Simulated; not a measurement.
**CH6BNO: rigid scan of one bond length in Python**

How does the energy of CH6BNO change as one bond is stretched? Aim: a rigid scan of one bond length, for CH6BNO, run from a script.

All numbers are computed with an electronic-structure code through its Python package. Level of theory: B3LYP/cc-pVDZ.

**1. Starting point**

Bond lengths: B1–O2 1.406 Å, O2–C3 1.420 Å, C3–N4 1.530 Å, B1–H5 1.239 Å, B1–H6 1.208 Å, C3–H7 1.069 Å, C3–H8 1.080 Å, N4–H9 1.047 Å, N4–H10 0.982 Å. Angles: B1–O2–C3 107.8°, O2–B1–H5 121.0°, O2–B1–H6 124.2°, H5–B1–H6 114.7°, O2–C3–N4 105.3°, O2–C3–H7 111.6°, O2–C3–H8 109.4°, N4–C3–H7 108.3°, N4–C3–H8 107.6°, H7–C3–H8 114.3°, C3–N4–H9 106.7°, C3–N4–H10 107.8°, H9–N4–H10 113.9°.

No structure file is read: the coordinates are typed or built in the script.

**2. Script**

The input, scan_ch6bno.py:

```python
"""Potential curve of CH6BNO along one bond."""

import dft
from ase import Atoms
import numpy as np


def main() -> None:
    atoms = Atoms(["B", "O", "C", "N", "H", "H", "H", "H", "H", "H"], positions=[
        [-0.5818, 1.6432, 0.12],
        [0.4378, 0.6777, 0.0462],
        [-0.178, -0.598, -0.059],
        [0.9767, -1.6008, -0.1105],
        [-1.042, 2.1658, -0.9043],
        [-1.0593, 2.0488, 1.1524],
        [-0.7419, -0.6887, -0.9627],
        [-0.7436, -0.7982, 0.8391],
        [1.5023, -1.5003, 0.7899],
        [1.513, -1.4007, -0.9082],
    ])
    molecule = dft.Crystal.molecule_from_ase(atoms)

    symbols = [site.symbol for site in molecule.cartesian_sites]
    start = np.array([site.position_ang for site in molecule.cartesian_sites])
    axis = (start[6] - start[2]) / np.linalg.norm(start[6] - start[2])
    moving = [6]
    lengths, energies = [0.941, 0.984, 1.026, 1.069, 1.112, 1.155, 1.197, 1.261], []
    for length in lengths:
        xyz = start.copy()
        xyz[moving] += (length - np.linalg.norm(start[6] - start[2])) * axis
        point = dft.Crystal.molecule()
        for symbol, place in zip(symbols, xyz):
            point = point.atom(symbol, place.tolist())
        base = (
            point.calculation()
            .basis(gaussian="cc-pVDZ")
            .functional("B3LYP")
        )
        r = base.run(threads=1).report
        energies.append(r["free_energy_ev"])
        print(f"r = {length:6.3f} A  E = {energies[-1]:.5f} eV  <S^2> = {abs(r['mean_field']['state']['spin_squared']):.3f}")

    # quartic fit about the minimum
    fit = np.polynomial.Polynomial.fit(lengths, np.array(energies) - min(energies), 4).convert()
    roots = [r.real for r in fit.deriv().roots() if abs(r.imag) < 1e-9 and fit.deriv(2)(r.real) > 0]
    r_e = min(roots, key=lambda r: abs(r - lengths[int(np.argmin(energies))]))
    print(f"minimum of the fit at {r_e:.4f} A, force constant {fit.deriv(2)(r_e):.2f} eV/A^2")


if __name__ == "__main__":
    main()
```

**3. Running it**

On the command line:

```bash
python scan_ch6bno.py
```

The log of the run:

```text
r =  0.941 A  E = -5347.36088 eV  <S^2> = 0.000
r =  0.984 A  E = -5347.66035 eV  <S^2> = 0.000
r =  1.026 A  E = -5347.83877 eV  <S^2> = 0.000
r =  1.069 A  E = -5347.92952 eV  <S^2> = 0.000
r =  1.112 A  E = -5347.94747 eV  <S^2> = 0.000
r =  1.155 A  E = -5347.90891 eV  <S^2> = 0.000
r =  1.197 A  E = -5347.82920 eV  <S^2> = 0.000
r =  1.261 A  E = -5347.64943 eV  <S^2> = 0.000
minimum of the fit at 1.1023 A, force constant 32.15 eV/A^2
```

Run time: 16 s. Hardware: 1 thread of Arm Neoverse V2, shared host; peak memory 0.23 GiB.

**4. The engine's runs**

One row for each of the 8 runs:

```csv
run,distance (Å),energy from run 5 (eV),SCF cycles,CPU time (s)
1,0.94,0.5866,16,2
2,0.98,0.2871,16,2
3,1.03,0.1087,16,2
4,1.07,0.0179,16,1.8
5,1.11,0.0000,16,1.8
6,1.16,0.0386,16,1.8
7,1.20,0.1183,16,1.8
8,1.26,0.2980,16,1.8
```

**5. Outcome**

| quantity | value |
| --- | --- |
| bond length at the fit's minimum | 1.1023 Å |
| runs compared | 8 |
| range of energy | 0.587 eV |
| lowest point, distance (Å) | 1.11 |

In words: The lowest point, at 1.11, lies inside the range. The ends stand 0.587 and 0.298 eV above it. The distance scanned is the script's pair 2, 6. Reading the output:
- The rest of the molecule is held rigid at a force-field or estimated start geometry, and the basis set is modest; single-reference methods fail as a bond breaks.
- b3lyp holds the VWN-RPA fit, as in Gaussian; the form of ORCA and Turbomole is b3lyp5.
- The orbitals are restricted, so S² is zero by construction.
